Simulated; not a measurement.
# Filling a hard-walled sphere of radius 11.1 bohr*, with a point charge of +2 at the centre, 10 to 16 electrons, part 2 of 2

a radial solver, non-relativistic spin-polarised Kohn-Sham, PBE, spherically averaged shells. The steps go on from the part before.

## (6) 14 electrons

Candidate: add 1d up. The run's settings:

```ini
kind = hard wall
xc = PBE
radius = 11.1  # bohr
z = 2  # e
electrons = 14
background = 0  # e
configuration = 1s2 1p6 1d(up 4, down 0) 2s2
```

Results of the run (chosen fields of its result record, rounded):

```text
{
  "status": "converged",
  "energy_total [hartree]": 5.22706024,
  "energy_kinetic [hartree]": 4.496642,
  "energy_external [hartree]": -9.75147,
  "energy_hartree [hartree]": 13.21308,
  "energy_xc [hartree]": -2.731193,
  "energy_background [hartree]": 0.0,
  "orbitals [level, occupation, hartree, mean radius in bohr]": [
    ["1s up", 1, 0.931779, 0.948009],
    ["1p up", 3, 1.30119, 8.18395],
    ["1d up", 4, 1.33345, 8.31606],
    ["2s up", 1, 1.28458, 8.10352],
    ["1s down", 1, 0.931687, 0.948855],
    ["1p down", 3, 1.32033, 8.12279],
    ["2s down", 1, 1.30336, 8.03386]
  ],
  "r2_mean [bohr^2]": 59.19569,
  "mag [bohr magneton]": 4,
  "err": 6.7e-10
}
```

Candidate: add 1d down. Changed: configuration = 1s2 1p6 1d(up 3, down 1) 2s2.

Result:

```text
{
  "status": "converged",
  "energy_total [hartree]": 5.24172849,
  "energy_kinetic [hartree]": 4.496231,
  "energy_external [hartree]": -9.751494,
  "energy_hartree [hartree]": 13.21303,
  "energy_xc [hartree]": -2.716039,
  "energy_background [hartree]": 0.0,
  "orbitals [level, occupation, hartree, mean radius in bohr]": [
    ["1s up", 1, 0.931764, 0.948176],
    ["1p up", 3, 1.3053, 8.17395],
    ["1d up", 3, 1.33765, 8.30888],
    ["2s up", 1, 1.28862, 8.09174],
    ["1s down", 1, 0.931719, 0.94861],
    ["1p down", 3, 1.3147, 8.14517],
    ["1d down", 1, 1.34734, 8.28668],
    ["2s down", 1, 1.29786, 8.05891]
  ],
  "r2_mean [bohr^2]": 59.19547,
  "mag [bohr magneton]": 2,
  "err": 2e-09
}
```

Candidate: add 1f up. Changed: configuration = 1s2 1p6 1d(up 3, down 0) 2s2 1f(up 1, down 0).

Result:

```text
{
  "status": "converged",
  "energy_total [hartree]": 5.27308376,
  "energy_kinetic [hartree]": 4.550549,
  "energy_external [hartree]": -9.747725,
  "energy_hartree [hartree]": 13.20208,
  "energy_xc [hartree]": -2.731817,
  "energy_background [hartree]": 0.0,
  "orbitals [level, occupation, hartree, mean radius in bohr]": [
    ["1s up", 1, 0.929894, 0.94808],
    ["1p up", 3, 1.3006, 8.18539],
    ["1d up", 3, 1.33284, 8.31751],
    ["2s up", 1, 1.28399, 8.10494],
    ["1f up", 1, 1.37885, 8.44727],
    ["1s down", 1, 0.929798, 0.948775],
    ["1p down", 3, 1.31972, 8.1142],
    ["2s down", 1, 1.3027, 8.0242]
  ],
  "r2_mean [bohr^2]": 59.31367,
  "mag [bohr magneton]": 4,
  "err": 1.8e-09
}
```

Candidate: move 1d up to 1d down: the same state as a run above.

Candidate: move 1d up to 1f up: the same state as a run above.

Candidate: move 1p down to 1d up. Changed: configuration = 1s2 1p(up 3, down 2) 1d(up 5, down 0) 2s2.

Result:

```text
{
  "status": "converged",
  "energy_total [hartree]": 5.23511888,
  "energy_kinetic [hartree]": 4.53861,
  "energy_external [hartree]": -9.745657,
  "energy_hartree [hartree]": 13.19976,
  "energy_xc [hartree]": -2.757595,
  "energy_background [hartree]": 0.0,
  "orbitals [level, occupation, hartree, mean radius in bohr]": [
    ["1s up", 1, 0.928803, 0.947627],
    ["1p up", 3, 1.29677, 8.18414],
    ["1d up", 5, 1.32902, 8.3148],
    ["2s up", 1, 1.28017, 8.10475],
    ["1s down", 1, 0.928708, 0.949012],
    ["1p down", 2, 1.32613, 8.10576],
    ["2s down", 1, 1.30907, 8.01517]
  ],
  "r2_mean [bohr^2]": 59.33523,
  "mag [bohr magneton]": 6,
  "err": 1.5e-09
}
```

Candidate: move 1p down to 1d down. Changed: configuration = 1s2 1p(up 3, down 2) 1d(up 4, down 1) 2s2.

Result:

```text
{
  "status": "converged",
  "energy_total [hartree]": 5.25986583,
  "energy_kinetic [hartree]": 4.537553,
  "energy_external [hartree]": -9.746108,
  "energy_hartree [hartree]": 13.2004,
  "energy_xc [hartree]": -2.731976,
  "energy_background [hartree]": 0.0,
  "orbitals [level, occupation, hartree, mean radius in bohr]": [
    ["1s up", 1, 0.929008, 0.947772],
    ["1p up", 3, 1.30058, 8.17621],
    ["1d up", 4, 1.33291, 8.3096],
    ["2s up", 1, 1.28392, 8.09507],
    ["1s down", 1, 0.928954, 0.94878],
    ["1p down", 2, 1.31965, 8.13267],
    ["1d down", 1, 1.35241, 8.27673],
    ["2s down", 1, 1.30274, 8.04491]
  ],
  "r2_mean [bohr^2]": 59.32756,
  "mag [bohr magneton]": 4,
  "err": 1.4e-09
}
```

| candidate | configuration | above the lowest (hartree*) |
| --- | --- | --- |
| add 1d up | 1s2 1p6 1d(up 4, down 0) 2s2 | lowest |
| add 1d down | 1s2 1p6 1d(up 3, down 1) 2s2 | 0.0147 |
| add 1f up | 1s2 1p6 1d(up 3, down 0) 2s2 1f(up 1, down 0) | 0.0460 |
| move 1d up to 1d down | 1s2 1p6 1d(up 3, down 1) 2s2 | 0.0147 |
| move 1d up to 1f up | 1s2 1p6 1d(up 3, down 0) 2s2 1f(up 1, down 0) | 0.0460 |
| move 1p down to 1d up | 1s2 1p(up 3, down 2) 1d(up 5, down 0) 2s2 | 0.00806 |
| move 1p down to 1d down | 1s2 1p(up 3, down 2) 1d(up 4, down 1) 2s2 | 0.0328 |

Lowest: 1s2 1p6 1d(up 4, down 0) 2s2.

From the same record, its empty bound levels (hartree) and its density (bohr, e/bohr³):

```text
empty: [["1f up", 1.3795], ["2p up", 1.5396], ["1g up", 1.4383], ["1d down", 1.3532], ["1f down", 1.3998], ["2p down", 1.5502], ["1g down", 1.4593]]
r: [0.3078, 0.8606, 1.414, 1.966, 2.519, 3.072, 3.625, 4.178, 4.731, 5.284, 5.837, 6.389, 6.942, 7.495, 8.048, 8.601, 9.154, 9.707, 10.26, 10.81]
n: [1.096, 0.1534, 0.02638, 0.005256, 0.001229, 0.0004373, 0.0003529, 0.0004848, 0.0007498, 0.001148, 0.00169, 0.002361, 0.003101, 0.003774, 0.004173, 0.00407, 0.00334, 0.002092, 0.0008366, 0.0001019]
```

## (7) Electron number 15

Candidate: add 1d up. The run's settings:

```ini
kind = hard wall
xc = PBE
radius = 11.1  # bohr
z = 2  # e
electrons = 15
background = 0  # e
configuration = 1s2 1p6 1d(up 5, down 0) 2s2
```

Results of the run (chosen fields of its result record, rounded):

```text
{
  "status": "converged",
  "energy_total [hartree]": 6.61174665,
  "energy_kinetic [hartree]": 4.716166,
  "energy_external [hartree]": -9.9725,
  "energy_hartree [hartree]": 14.7936,
  "energy_xc [hartree]": -2.925515,
  "energy_background [hartree]": 0.0,
  "orbitals [level, occupation, hartree, mean radius in bohr]": [
    ["1s up", 1, 1.04233, 0.947704],
    ["1p up", 3, 1.4042, 8.24117],
    ["1d up", 5, 1.43592, 8.36275],
    ["2s up", 1, 1.38789, 8.16735],
    ["1s down", 1, 1.04223, 0.948642],
    ["1p down", 3, 1.42722, 8.17738],
    ["2s down", 1, 1.41055, 8.09483]
  ],
  "r2_mean [bohr^2]": 60.67766,
  "mag [bohr magneton]": 5,
  "err": 1.1e-09
}
```

Candidate: add 1d down. Changed: configuration = 1s2 1p6 1d(up 4, down 1) 2s2.

Result:

```text
{
  "status": "converged",
  "energy_total [hartree]": 6.63046768,
  "energy_kinetic [hartree]": 4.715451,
  "energy_external [hartree]": -9.972715,
  "energy_hartree [hartree]": 14.7939,
  "energy_xc [hartree]": -2.906173,
  "energy_background [hartree]": 0.0,
  "orbitals [level, occupation, hartree, mean radius in bohr]": [
    ["1s up", 1, 1.04241, 0.947847],
    ["1p up", 3, 1.40803, 8.23345],
    ["1d up", 4, 1.43983, 8.35733],
    ["2s up", 1, 1.39168, 8.15817],
    ["1s down", 1, 1.04236, 0.948431],
    ["1p down", 3, 1.42159, 8.19752],
    ["1d down", 1, 1.45373, 8.32944],
    ["2s down", 1, 1.40503, 8.11724]
  ],
  "r2_mean [bohr^2]": 60.67378,
  "mag [bohr magneton]": 3,
  "err": 6.9e-10
}
```

Candidate: add 1f up. Changed: configuration = 1s2 1p6 1d(up 4, down 0) 2s2 1f(up 1, down 0).

Result:

```text
{
  "status": "converged",
  "energy_total [hartree]": 6.65718951,
  "energy_kinetic [hartree]": 4.769482,
  "energy_external [hartree]": -9.969009,
  "energy_hartree [hartree]": 14.78295,
  "energy_xc [hartree]": -2.92623,
  "energy_background [hartree]": 0.0,
  "orbitals [level, occupation, hartree, mean radius in bohr]": [
    ["1s up", 1, 1.04057, 0.947759],
    ["1p up", 3, 1.40365, 8.24198],
    ["1d up", 4, 1.43536, 8.36364],
    ["2s up", 1, 1.38735, 8.16811],
    ["1f up", 1, 1.4808, 8.48553],
    ["1s down", 1, 1.04047, 0.948576],
    ["1p down", 3, 1.42665, 8.17007],
    ["2s down", 1, 1.40995, 8.08665]
  ],
  "r2_mean [bohr^2]": 60.78139,
  "mag [bohr magneton]": 5,
  "err": 1.8e-09
}
```

Candidate: move 1d up to 1d down: the same state as a run above.

Candidate: move 1d up to 1f up: the same state as a run above.

Candidate: move 1p down to 1d down. Changed: configuration = 1s2 1p(up 3, down 2) 1d(up 5, down 1) 2s2.

Result:

```text
{
  "status": "converged",
  "energy_total [hartree]": 6.64403409,
  "energy_kinetic [hartree]": 4.756399,
  "energy_external [hartree]": -9.967583,
  "energy_hartree [hartree]": 14.78156,
  "energy_xc [hartree]": -2.926346,
  "energy_background [hartree]": 0.0,
  "orbitals [level, occupation, hartree, mean radius in bohr]": [
    ["1s up", 1, 1.03979, 0.947498],
    ["1p up", 3, 1.40364, 8.23471],
    ["1d up", 5, 1.43542, 8.35727],
    ["2s up", 1, 1.3873, 8.16037],
    ["1s down", 1, 1.03973, 0.948572],
    ["1p down", 2, 1.4266, 8.18661],
    ["1d down", 1, 1.45885, 8.32063],
    ["2s down", 1, 1.40999, 8.10506]
  ],
  "r2_mean [bohr^2]": 60.79255,
  "mag [bohr magneton]": 5,
  "err": 1.8e-09
}
```

| candidate | configuration | above the lowest (hartree*) |
| --- | --- | --- |
| add 1d up | 1s2 1p6 1d(up 5, down 0) 2s2 | lowest |
| add 1d down | 1s2 1p6 1d(up 4, down 1) 2s2 | 0.0187 |
| add 1f up | 1s2 1p6 1d(up 4, down 0) 2s2 1f(up 1, down 0) | 0.0454 |
| move 1d up to 1d down | 1s2 1p6 1d(up 4, down 1) 2s2 | 0.0187 |
| move 1d up to 1f up | 1s2 1p6 1d(up 4, down 0) 2s2 1f(up 1, down 0) | 0.0454 |
| move 1p down to 1d down | 1s2 1p(up 3, down 2) 1d(up 5, down 1) 2s2 | 0.0323 |

The series goes on from 1s2 1p6 1d(up 5, down 0) 2s2.

## (8) 16 electrons

Candidate: add 1d down. The run's settings:

```ini
kind = hard wall
xc = PBE
radius = 11.1  # bohr
z = 2  # e
electrons = 16
background = 0  # e
configuration = 1s2 1p6 1d(up 5, down 1) 2s2
```

Results of the run (chosen fields of its result record, rounded):

```text
{
  "status": "converged",
  "energy_total [hartree]": 8.12139089,
  "energy_kinetic [hartree]": 4.941007,
  "energy_external [hartree]": -10.19315,
  "energy_hartree [hartree]": 16.47648,
  "energy_xc [hartree]": -3.102946,
  "energy_background [hartree]": 0.0,
  "orbitals [level, occupation, hartree, mean radius in bohr]": [
    ["1s up", 1, 1.15266, 0.94758],
    ["1p up", 3, 1.51071, 8.28743],
    ["1d up", 5, 1.54201, 8.4018],
    ["2s up", 1, 1.49464, 8.21815],
    ["1s down", 1, 1.1526, 0.948276],
    ["1p down", 3, 1.52815, 8.24671],
    ["1d down", 1, 1.55984, 8.37002],
    ["2s down", 1, 1.51186, 8.1718]
  ],
  "r2_mean [bohr^2]": 62.01109,
  "mag [bohr magneton]": 4,
  "err": 1.8e-09
}
```

Candidate: add 1f up. Changed: configuration = 1s2 1p6 1d(up 5, down 0) 2s2 1f(up 1, down 0).

Result:

```text
{
  "status": "converged",
  "energy_total [hartree]": 8.14379477,
  "energy_kinetic [hartree]": 4.994811,
  "energy_external [hartree]": -10.18948,
  "energy_hartree [hartree]": 16.46546,
  "energy_xc [hartree]": -3.126996,
  "energy_background [hartree]": 0.0,
  "orbitals [level, occupation, hartree, mean radius in bohr]": [
    ["1s up", 1, 1.15083, 0.947502],
    ["1p up", 3, 1.5066, 8.29402],
    ["1d up", 5, 1.53783, 8.40656],
    ["2s up", 1, 1.49057, 8.2259],
    ["1f up", 1, 1.58274, 8.52137],
    ["1s down", 1, 1.15074, 0.948401],
    ["1p down", 3, 1.53325, 8.22229],
    ["2s down", 1, 1.51683, 8.14473]
  ],
  "r2_mean [bohr^2]": 62.11026,
  "mag [bohr magneton]": 6,
  "err": 9e-10
}
```

Candidate: add 1f down. Changed: configuration = 1s2 1p6 1d(up 5, down 0) 2s2 1f(up 0, down 1).

Result:

```text
{
  "status": "converged",
  "energy_total [hartree]": 8.16672354,
  "energy_kinetic [hartree]": 4.99421,
  "energy_external [hartree]": -10.18938,
  "energy_hartree [hartree]": 16.46524,
  "energy_xc [hartree]": -3.103345,
  "energy_background [hartree]": 0.0,
  "orbitals [level, occupation, hartree, mean radius in bohr]": [
    ["1s up", 1, 1.15076, 0.947468],
    ["1p up", 3, 1.51017, 8.28129],
    ["1d up", 5, 1.54153, 8.39666],
    ["2s up", 1, 1.49407, 8.21141],
    ["1s down", 1, 1.1507, 0.948348],
    ["1p down", 3, 1.52758, 8.25338],
    ["2s down", 1, 1.51133, 8.17897],
    ["1f down", 1, 1.60451, 8.49708]
  ],
  "r2_mean [bohr^2]": 62.11109,
  "mag [bohr magneton]": 4,
  "err": 1.9e-09
}
```

Candidate: move 1d down to 1f up: the same state as a run above.

Candidate: move 1d down to 1f down: the same state as a run above.

Candidate: move 1d up to 1d down. Changed: configuration = 1s2 1p6 1d(up 4, down 2) 2s2.

Result:

```text
{
  "status": "converged",
  "energy_total [hartree]": 8.1346748,
  "energy_kinetic [hartree]": 4.940364,
  "energy_external [hartree]": -10.19341,
  "energy_hartree [hartree]": 16.47694,
  "energy_xc [hartree]": -3.089216,
  "energy_background [hartree]": 0.0,
  "orbitals [level, occupation, hartree, mean radius in bohr]": [
    ["1s up", 1, 1.15277, 0.947731],
    ["1p up", 3, 1.51456, 8.28004],
    ["1d up", 4, 1.54594, 8.3964],
    ["2s up", 1, 1.49845, 8.20948],
    ["1s down", 1, 1.15274, 0.948096],
    ["1p down", 3, 1.52318, 8.26041],
    ["1d down", 2, 1.55474, 8.38111],
    ["2s down", 1, 1.50696, 8.1871]
  ],
  "r2_mean [bohr^2]": 62.00637,
  "mag [bohr magneton]": 2,
  "err": 8.4e-10
}
```

Candidate: move 1d up to 1f up. Changed: configuration = 1s2 1p6 1d(up 4, down 1) 2s2 1f(up 1, down 0).

Result:

```text
{
  "status": "converged",
  "energy_total [hartree]": 8.16635611,
  "energy_kinetic [hartree]": 4.993814,
  "energy_external [hartree]": -10.18983,
  "energy_hartree [hartree]": 16.46606,
  "energy_xc [hartree]": -3.103687,
  "energy_background [hartree]": 0.0,
  "orbitals [level, occupation, hartree, mean radius in bohr]": [
    ["1s up", 1, 1.15099, 0.947635],
    ["1p up", 3, 1.5102, 8.28849],
    ["1d up", 4, 1.54149, 8.40286],
    ["2s up", 1, 1.49414, 8.21918],
    ["1f up", 1, 1.58645, 8.51892],
    ["1s down", 1, 1.15092, 0.948204],
    ["1p down", 3, 1.52763, 8.24044],
    ["1d down", 1, 1.55938, 8.36489],
    ["2s down", 1, 1.51131, 8.16483]
  ],
  "r2_mean [bohr^2]": 62.10381,
  "mag [bohr magneton]": 4,
  "err": 1.7e-09
}
```

| candidate | configuration | above the lowest (hartree*) |
| --- | --- | --- |
| add 1d down | 1s2 1p6 1d(up 5, down 1) 2s2 | lowest |
| add 1f up | 1s2 1p6 1d(up 5, down 0) 2s2 1f(up 1, down 0) | 0.0224 |
| add 1f down | 1s2 1p6 1d(up 5, down 0) 2s2 1f(up 0, down 1) | 0.0453 |
| move 1d down to 1f up | 1s2 1p6 1d(up 5, down 0) 2s2 1f(up 1, down 0) | 0.0224 |
| move 1d down to 1f down | 1s2 1p6 1d(up 5, down 0) 2s2 1f(up 0, down 1) | 0.0453 |
| move 1d up to 1d down | 1s2 1p6 1d(up 4, down 2) 2s2 | 0.0133 |
| move 1d up to 1f up | 1s2 1p6 1d(up 4, down 1) 2s2 1f(up 1, down 0) | 0.0450 |

Kept: 1s2 1p6 1d(up 5, down 1) 2s2.

From the same record, its empty bound levels (hartree) and its density (bohr, e/bohr³):

```text
empty: [["1f up", 1.587], ["2p up", 1.7597], ["1g up", 1.6447], ["1f down", 1.6052], ["2p down", 1.7697], ["1g down", 1.6633]]
r: [0.315, 0.8675, 1.42, 1.973, 2.525, 3.078, 3.63, 4.183, 4.735, 5.288, 5.84, 6.393, 6.945, 7.498, 8.05, 8.603, 9.155, 9.708, 10.26, 10.81]
n: [1.067, 0.1499, 0.02589, 0.005133, 0.001182, 0.0003939, 0.0002978, 0.0004151, 0.0006675, 0.001069, 0.001647, 0.002408, 0.003301, 0.00419, 0.004823, 0.004891, 0.004164, 0.002701, 0.001105, 0.0001364]
```

## (9) The series side by side

| N | configuration | unpaired | chemical potential (hartree*) | addition energy (hartree*) | rms radius (bohr*) |
| --- | --- | --- | --- | --- | --- |
| 10 | 1s2 1p6 2s2 | 0 | 0.8373 | 0.138 | 7.15 |
| 11 | 1s2 1p6 1d(up 1, down 0) 2s2 | 1 | 0.9754 | 0.102 | 7.32 |
| 12 | 1s2 1p6 1d(up 2, down 0) 2s2 | 2 | 1.077 | 0.102 | 7.46 |
| 13 | 1s2 1p6 1d(up 3, down 0) 2s2 | 3 | 1.180 | 0.102 | 7.59 |
| 14 | 1s2 1p6 1d(up 4, down 0) 2s2 | 4 | 1.282 | 0.102 | 7.69 |
| 15 | 1s2 1p6 1d(up 5, down 0) 2s2 | 5 | 1.385 | 0.125 | 7.79 |
| 16 | 1s2 1p6 1d(up 5, down 1) 2s2 | 4 | 1.510 | - | 7.87 |

Chemical potential E(N) - E(N-1); addition energy E(N+1) + E(N-1) - 2E(N).

Density of N = 16:

r (bohr*), 4πr² × density and a bar:
```
     0.32       1.33 #########
     1.14       1.00 #######
     1.97       0.25 ##
     2.80       0.06 
     3.63       0.05 
     4.46       0.13 #
     5.29       0.38 ##
     6.12       0.94 ######
     6.95       2.00 #############
     7.77       3.46 #######################
     8.60       4.55 ##############################
     9.43       3.92 ##########################
    10.26       1.46 ##########
    11.09       0.00
```

## (10) Summary of results

The summary covers parts 1 to 2.

| quantity | value |
| --- | --- |
| closed shells at N | 10 |
| largest addition energy | 0.138 hartree* at N = 10 (of N = 10 to 15) |
| most unpaired electrons | 5 at N = 15 |
| configuration at N = 16 | 1s2 1p6 1d(up 5, down 1) 2s2 |

Shells close at N = 10, and the second difference peaks there. Among the lowest states kept at each count, up to 5 electrons are unpaired (N = 15), since exchange favours parallel spins. Spherical averaging forbids deformation, and the greedy search can miss a lower configuration.
